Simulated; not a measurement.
# 64-atom supercell of zincblende CuI

Wanted: energy, pressure and frontier levels of the defect-free cell (PBEsol, HSE06 and r²SCAN).

Method: density functional theory, PAW datasets, plane waves.

**1. The starting cell**

64 atoms (32 Cu, 32 I); a = 11.882 Å, b = 11.882 Å, c = 11.882 Å, α = 90.00°, β = 90.00°, γ = 90.00°.

Steps to follow: (2) PBEsol single point at the Γ point alone, on 1 × NVIDIA GB300 Max-Q with 8 threads of Arm Neoverse-V2; (3) HSE06 single point at the Γ point alone, on 1 × NVIDIA GB300 Max-Q with 8 threads of Arm Neoverse-V2; (4) r²SCAN single point at the Γ point alone, on 1 × NVIDIA GB300 Max-Q with 8 threads of Arm Neoverse-V2.

**2. PBEsol on the given atoms**

The input, in.yaml:

```yaml
crystal:
  lattice:
    - [11.881670, 0.000000, 0.000000]
    - [0.000000, 11.881670, 0.000000]
    - [0.000000, 0.000000, 11.881670]
  atoms:
    - { symbol: Cu, position: [0.000000, 0.000000, 0.000000] }
    - { symbol: Cu, position: [0.000000, 0.000000, 0.500000] }
    - { symbol: Cu, position: [0.000000, 0.500000, 0.000000] }
    - { symbol: Cu, position: [0.000000, 0.500000, 0.500000] }
    - { symbol: Cu, position: [0.500000, 0.000000, 0.000000] }
    - { symbol: Cu, position: [0.500000, 0.000000, 0.500000] }
    - { symbol: Cu, position: [0.500000, 0.500000, 0.000000] }
    - { symbol: Cu, position: [0.500000, 0.500000, 0.500000] }
    - { symbol: Cu, position: [0.250000, 0.250000, 0.000000] }
    - { symbol: Cu, position: [0.250000, 0.250000, 0.500000] }
    - { symbol: Cu, position: [0.250000, 0.750000, 0.000000] }
    - { symbol: Cu, position: [0.250000, 0.750000, 0.500000] }
    - { symbol: Cu, position: [0.750000, 0.250000, 0.000000] }
    - { symbol: Cu, position: [0.750000, 0.250000, 0.500000] }
    - { symbol: Cu, position: [0.750000, 0.750000, 0.000000] }
    - { symbol: Cu, position: [0.750000, 0.750000, 0.500000] }
    - { symbol: Cu, position: [0.250000, 0.000000, 0.250000] }
    - { symbol: Cu, position: [0.250000, 0.000000, 0.750000] }
    - { symbol: Cu, position: [0.250000, 0.500000, 0.250000] }
    - { symbol: Cu, position: [0.250000, 0.500000, 0.750000] }
    - { symbol: Cu, position: [0.750000, 0.000000, 0.250000] }
    - { symbol: Cu, position: [0.750000, 0.000000, 0.750000] }
    - { symbol: Cu, position: [0.750000, 0.500000, 0.250000] }
    - { symbol: Cu, position: [0.750000, 0.500000, 0.750000] }
    - { symbol: Cu, position: [0.000000, 0.250000, 0.250000] }
    - { symbol: Cu, position: [0.000000, 0.250000, 0.750000] }
    - { symbol: Cu, position: [0.000000, 0.750000, 0.250000] }
    - { symbol: Cu, position: [0.000000, 0.750000, 0.750000] }
    - { symbol: Cu, position: [0.500000, 0.250000, 0.250000] }
    - { symbol: Cu, position: [0.500000, 0.250000, 0.750000] }
    - { symbol: Cu, position: [0.500000, 0.750000, 0.250000] }
    - { symbol: Cu, position: [0.500000, 0.750000, 0.750000] }
    - { symbol: I, position: [0.125000, 0.125000, 0.125000] }
    - { symbol: I, position: [0.125000, 0.125000, 0.625000] }
    - { symbol: I, position: [0.125000, 0.625000, 0.125000] }
    - { symbol: I, position: [0.125000, 0.625000, 0.625000] }
    - { symbol: I, position: [0.625000, 0.125000, 0.125000] }
    - { symbol: I, position: [0.625000, 0.125000, 0.625000] }
    - { symbol: I, position: [0.625000, 0.625000, 0.125000] }
    - { symbol: I, position: [0.625000, 0.625000, 0.625000] }
    - { symbol: I, position: [0.375000, 0.375000, 0.125000] }
    - { symbol: I, position: [0.375000, 0.375000, 0.625000] }
    - { symbol: I, position: [0.375000, 0.875000, 0.125000] }
    - { symbol: I, position: [0.375000, 0.875000, 0.625000] }
    - { symbol: I, position: [0.875000, 0.375000, 0.125000] }
    - { symbol: I, position: [0.875000, 0.375000, 0.625000] }
    - { symbol: I, position: [0.875000, 0.875000, 0.125000] }
    - { symbol: I, position: [0.875000, 0.875000, 0.625000] }
    - { symbol: I, position: [0.375000, 0.125000, 0.375000] }
    - { symbol: I, position: [0.375000, 0.125000, 0.875000] }
    - { symbol: I, position: [0.375000, 0.625000, 0.375000] }
    - { symbol: I, position: [0.375000, 0.625000, 0.875000] }
    - { symbol: I, position: [0.875000, 0.125000, 0.375000] }
    - { symbol: I, position: [0.875000, 0.125000, 0.875000] }
    - { symbol: I, position: [0.875000, 0.625000, 0.375000] }
    - { symbol: I, position: [0.875000, 0.625000, 0.875000] }
    - { symbol: I, position: [0.125000, 0.375000, 0.375000] }
    - { symbol: I, position: [0.125000, 0.375000, 0.875000] }
    - { symbol: I, position: [0.125000, 0.875000, 0.375000] }
    - { symbol: I, position: [0.125000, 0.875000, 0.875000] }
    - { symbol: I, position: [0.625000, 0.375000, 0.375000] }
    - { symbol: I, position: [0.625000, 0.375000, 0.875000] }
    - { symbol: I, position: [0.625000, 0.875000, 0.375000] }
    - { symbol: I, position: [0.625000, 0.875000, 0.875000] }
kpoints:
  mp_grid: { grid: [1, 1, 1] }
hamiltonian:
  xc: pbesol
scf:
  occupations: { method: fermi_dirac, width: 0.01 }
output:
  forces: true
  eigenvalues: true
  stress: true
  populations: true
  eigenstates: { kpoints: [[0, 0, 0]], e_range: [-6.0, 6.0], localisation: true }
```

Launch:

```sh
$ dft run in.yaml --threads 8 --pin off --max-ram 118750MiB --runs-dir r --events-out ev --progress --plain --backend cuda --devices 0,
```

From the report of the run (the log itself wasn't saved):

```
                   item            value
            plane waves            32795
               k points                1
                  bands              692
              electrons             1152
         SCF iterations                9
       free energy (eV)     -448679.7681
E at zero smearing (eV)     -448679.7681
      Fermi energy (eV)            9.520
   largest force (eV/Å)  0.000 on atom 1
         pressure (GPa)             0.33
```

Run time: 5.2 s. Hardware: 1 × NVIDIA GB300 Max-Q with 8 threads of Arm Neoverse-V2, shared host; peak host memory 2.4 GiB.

Spacing of the frontier levels at the Γ point alone: 1.17 eV (8.932 to 10.098 eV).

Frontier states and how far they spread:

```
level (eV)  spin  filling  atoms sharing it  main element  its share  largest atom
      0.00  both     2.00              62.0            Cu       0.59             –
      0.00  both     2.00              62.0            Cu       0.59             –
      0.00  both     2.00              62.0            Cu       0.59             –
      1.17  both     0.00              59.3            Cu       0.64             –
```

**3. HSE06 single point**

in.yaml, as its differences from that of step 2:

```diff
@@ -73,3 +73,3 @@
 hamiltonian:
-  xc: pbesol
+  xc: hse06
 scf:
@@ -79,3 +79,2 @@
   eigenvalues: true
-  stress: true
   populations: true
```

Launch:

```sh
$ dft run in.yaml --threads 8 --pin off --max-ram 118750MiB --runs-dir r --events-out ev --progress --plain --backend cuda --devices 0,
```

From the report of the run (the log itself wasn't saved):

```
                   item            value
            plane waves            32795
               k points                1
                  bands              692
              electrons             1152
         SCF iterations               19
   outer exchange loops                3
       free energy (eV)     -452556.1133
E at zero smearing (eV)     -452556.1133
      Fermi energy (eV)            9.524
   largest force (eV/Å)  0.000 on atom 1
```

Wall time 86 s (1 × NVIDIA GB300 Max-Q with 8 threads of Arm Neoverse-V2, shared host); peak host memory 6.7 GiB.

Top filled level 8.130 eV, lowest empty level 10.907 eV: 2.78 eV apart at the Γ point alone.

The states next to the gap (eigenstates.tsv), from the top filled level:

```
level (eV)  spin  filling  atoms sharing it  main element  its share  largest atom
      0.00  both     2.00              64.0             I       0.50             –
      0.00  both     2.00              64.0             I       0.50             –
      0.00  both     2.00              64.0             I       0.50             –
      2.78  both     0.00              60.1            Cu       0.63             –
```

**4. r²SCAN on the same atoms**

in.yaml, as its differences from that of step 3:

```diff
@@ -73,3 +73,3 @@
 hamiltonian:
-  xc: hse06
+  xc: r2scan
 scf:
```

Launch:

```sh
$ dft run in.yaml --threads 8 --pin off --max-ram 118750MiB --runs-dir r --events-out ev --progress --plain --backend cuda --devices 0,
```

The log of this run was not kept. Its report gave:

```
                   item            value
            plane waves            42691
               k points                1
                  bands              692
              electrons             1152
         SCF iterations                9
       free energy (eV)     -453107.0436
E at zero smearing (eV)     -453107.0436
      Fermi energy (eV)            9.798
   largest force (eV/Å)  0.000 on atom 1
```

It took 7.5 s on 1 × NVIDIA GB300 Max-Q with 8 threads of Arm Neoverse-V2, shared host; peak host memory 4.3 GiB.

Top filled level 8.896 eV, lowest empty level 10.689 eV: 1.79 eV apart at the Γ point alone.

Frontier states and how far they spread:

```
level (eV)  spin  filling  atoms sharing it  main element  its share  largest atom
      0.00  both     2.00              61.0            Cu       0.61             –
      0.00  both     2.00              61.0            Cu       0.61             –
      0.00  both     2.00              61.0            Cu       0.61             –
      1.79  both     0.00              59.2            Cu       0.64             –
```

**5. What came out**

```
 level         time  top filled to lowest empty (eV)  energy (eV/atom)  pressure (GPa)
PBEsol  5.2 s (GPU)                             1.17        -7010.6214            0.33
 HSE06   86 s (GPU)                             2.78        -7071.1893               -
r²SCAN  7.5 s (GPU)                             1.79        -7079.7976               -
```

**What this shows.** At the same k points, PBEsol gives a spacing 1.61 eV smaller and r²SCAN gives a spacing 0.98 eV smaller than the 2.78 eV of HSE06. The price of HSE06 is about 16 times the time of PBEsol here. Spin–orbit coupling is left out, which matters for the band edges of the heavier elements here. With one k point the spacing samples only the states that fold onto it, so it can exceed the gap over the zone.
